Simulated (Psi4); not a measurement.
# AlCl2F (SMILES [F][Al]([Cl])[Cl]) at CAM-B3LYP/def2-SVPD

What is the vertical singlet–triplet gap of AlCl2F at CAM-B3LYP/def2-SVPD? 

The results are computed with Psi4 1.11.

## (1) The system as given

AlCl2F has 4 atoms, charge 0, and is taken as a singlet. SMILES: `[F][Al]([Cl])[Cl]`. Geometry: relaxed at PBE0-D4/def2-TZVP.

Bond lengths: F1–Al2 1.633 Å, Al2–Cl3 2.065 Å, Al2–Cl4 2.065 Å. Angles: F1–Al2–Cl3 119.2°, F1–Al2–Cl4 119.2°, Cl3–Al2–Cl4 121.5°.

## (2) A single-point energy at CAM-B3LYP/def2-SVPD

File input.dat:

```
memory 2.2 GB

molecule molecule1 {
  0 1
  F      0.16519986     0.73362948     3.17918075
  Al     0.00907069     0.04068580     0.17687837
  Cl     2.31121064    -2.76597323    -1.25373880
  Cl    -2.48550008     1.99163905    -2.10233921
  units bohr
  symmetry c1
  no_reorient
  no_com
}

set {
  basis def2-SVPD
  puream true
  e_convergence 1e-09
  d_convergence 1e-08
  scf_type pk
  dft_radial_points 99
  dft_spherical_points 590
}

e, wfn = energy("cam-b3lyp", return_wfn=True)
oeprop(wfn, "WIBERG_LOWDIN_INDICES", "QUADRUPOLE", "MULLIKEN_CHARGES")
```

Started as:

```console
$ psi4 input.dat output.dat -n 1
```

output.dat:

```text
[...]
  Running in c1 symmetry.
[...]
  Nuclear repulsion =  244.295361815582481
[...]
  Multiplicity = 1
[...]
  Nalpha       = 28
  Nbeta        = 28
[...]
    Number of basis functions: 101
[...]
   @RKS iter   1: -1262.37006774449060   -3.82796e-01   5.27466e-03 ADIIS/DIIS
[...]
   @RKS iter  10: -1262.47739164882296   -1.43245e-11   8.38519e-09 DIIS
[...]
    Orbital Energies [Eh]
    ---------------------
    Doubly Occupied:
       1A   -101.602276     2A   -101.602266     3A    -56.214711
       4A    -24.769241     5A     -9.556000     6A     -9.555999
       7A     -7.322533     8A     -7.322524     9A     -7.318288
      10A     -7.318286    11A     -7.317481    12A     -7.317465
      13A     -4.310230    14A     -2.869191    15A     -2.864798
      16A     -2.864766    17A     -1.241496    18A     -0.929168
      19A     -0.917488    20A     -0.575819    21A     -0.521753
      22A     -0.518744    23A     -0.508895    24A     -0.465037
      25A     -0.434131    26A     -0.430791    27A     -0.419114
      28A     -0.408225
[...]
  @RKS Final Energy: -1262.47739164882296
   => Energetics <=
    Nuclear Repulsion Energy =            244.2953618155824813
    One-Electron Energy =               -2233.3566852736717010
    Two-Electron Energy =                 791.9279515261974893
    DFT Exchange-Correlation Energy =     -65.3440197169310864
    Empirical Dispersion Energy =           0.0000000000000000
    VV10 Nonlocal Energy =                  0.0000000000000000
    Total Energy =                      -1262.4773916488229588
[...]
 Multipole Moments:
 ------------------------------------------------------------------------------------
     Multipole            Electronic (a.u.)      Nuclear  (a.u.)        Total (a.u.)
 ------------------------------------------------------------------------------------
 L = 1.  Multiply by 2.5417464519 to convert [e a0] to [Debye]
 Dipole X            :          1.3484804           -1.3582028           -0.0097224
 Dipole Y            :          5.9894461           -6.0321003           -0.0426542
 Dipole Z            :         25.9572521          -26.1412806           -0.1840285
 Magnitude           :                                                    0.1891570
 L = 2.  Multiply by 1.3450342976 to convert [e a0^2] to [Debye ang]
 Quadrupole XX       :       -227.2835356          196.0765781          -31.2069575
 Quadrupole XY       :        194.0303784         -191.7348612            2.2955172
[...]
  Mulliken Charges: (a.u.)
   Center  Symbol    Alpha    Beta     Spin     Total
       1     F     4.79912  4.79912  0.00000 -0.59824
       2    AL     5.65891  5.65891  0.00000  1.68218
       3    CL     8.77098  8.77098  0.00000 -0.54197
       4    CL     8.77099  8.77099  0.00000 -0.54197
   Total alpha = 28.00000, Total beta = 28.00000, Total charge = -0.00000
  Wiberg Bond Indices using Orthogonal Lowdin Orbitals:
[...]
```

Run time: 9 s. Hardware: 1 thread of Intel Xeon 6975P-C (Granite Rapids), shared host; peak memory 1 GiB.

## (3) The triplet, same level

File alcl2f.xyz:

```xyz
4
AlCl2F
F      0.087420     0.388220     1.682350
Al     0.004800     0.021530     0.093600
Cl     1.223040    -1.463690    -0.663450
Cl    -1.315270     1.053930    -1.112510
```

File alcl2f_ase.py:

```python
import numpy as np
from ase.calculators.psi4 import Psi4
from ase.io import read

atoms = read('alcl2f.xyz')
calc = Psi4(atoms=atoms, method='cam-b3lyp', basis='def2-SVPD', memory='2200MB', num_threads=1, charge=0, multiplicity=3, label='psi4-calc', reference='uks')
calc.psi4.set_options({'puream': True, 'e_convergence': 1e-09, 'd_convergence': 1e-08, 'scf_type': 'pk', 'dft_radial_points': 99, 'dft_spherical_points': 590, 'maxiter': 100})
atoms.calc = calc

print(f'energy: {atoms.get_potential_energy():.6f} eV')
```

Started as:

```console
$ python alcl2f_ase.py
```

psi4-calc.dat:

```text
[...]
  Running in c1 symmetry.
[...]
  Nuclear repulsion =  244.295361750994289
[...]
  Multiplicity = 3
[...]
  Nalpha       = 29
  Nbeta        = 27
[...]
    Number of basis functions: 101
[...]
   @UKS iter   1: -1262.11627982041023   -1.29007e-01   5.17889e-03 ADIIS/DIIS
[...]
   @UKS iter  16: -1262.22301420539725   -4.88853e-11   7.94711e-09 DIIS
[...]
   @S^2 Observed:                2.008591409E+00
[...]
    Orbital Energies [Eh]
    ---------------------
    Alpha Occupied:
       1A   -101.662473     2A   -101.662461     3A    -56.169872
       4A    -24.742146     5A     -9.616761     6A     -9.616755
       7A     -7.387860     8A     -7.387830     9A     -7.379224
      10A     -7.379219    11A     -7.375655    12A     -7.375650
      13A     -4.270603    14A     -2.826734    15A     -2.824953
      16A     -2.824933    17A     -1.216020    18A     -0.988783
      19A     -0.979695    20A     -0.578977    21A     -0.531261
      22A     -0.526801    23A     -0.497321    24A     -0.497124
      25A     -0.495743    26A     -0.475036    27A     -0.471470
      28A     -0.463934    29A     -0.165722
    Alpha Virtual:
[...]
  @UKS Final Energy: -1262.22301420539725
   => Energetics <=
    Nuclear Repulsion Energy =            244.2953617509942887
    One-Electron Energy =               -2232.0669578333008758
    Two-Electron Energy =                 790.8375436715290334
    DFT Exchange-Correlation Energy =     -65.2889617946196097
    Empirical Dispersion Energy =           0.0000000000000000
    VV10 Nonlocal Energy =                  0.0000000000000000
    Total Energy =                      -1262.2230142053970212
[...]
 Multipole Moments:
 ------------------------------------------------------------------------------------
     Multipole            Electronic (a.u.)      Nuclear  (a.u.)        Total (a.u.)
 ------------------------------------------------------------------------------------
 L = 1.  Multiply by 2.5417464519 to convert [e a0] to [Debye]
 Dipole X            :          0.0017081           -0.0483080           -0.0465999
 Dipole Y            :          0.0053836           -0.2145795           -0.2091958
 Dipole Z            :          0.0202341           -0.9299528           -0.9097187
 Magnitude           :                                                    0.9346242
[...]
```

The script printed:

```text
energy: -34346.837688 eV
```

Wall time 18 s (1 thread of Intel Xeon 6975P-C (Granite Rapids), shared host); peak memory 1 GiB.

## (4) Summary of results

Level: CAM-B3LYP/def2-SVPD.

```
                                        quantity           value
                           singlet: total energy  -1262.47739 Eh
                          singlet: dipole moment          0.48 D
                            singlet: HOMO energy       -11.11 eV
                            singlet: LUMO energy        -0.78 eV
                          singlet: HOMO–LUMO gap        10.33 eV
                           triplet: total energy  -1262.22301 Eh
                          triplet: dipole moment          2.38 D
     triplet: HOMO energy (highest over α and β)        -4.51 eV
                                   triplet: ⟨S²⟩           2.009
vertical energy of the triplet above the singlet        6.922 eV
```

**Reading.** At this shape the triplet lies 6.92 eV (160 kcal/mol) above the singlet.
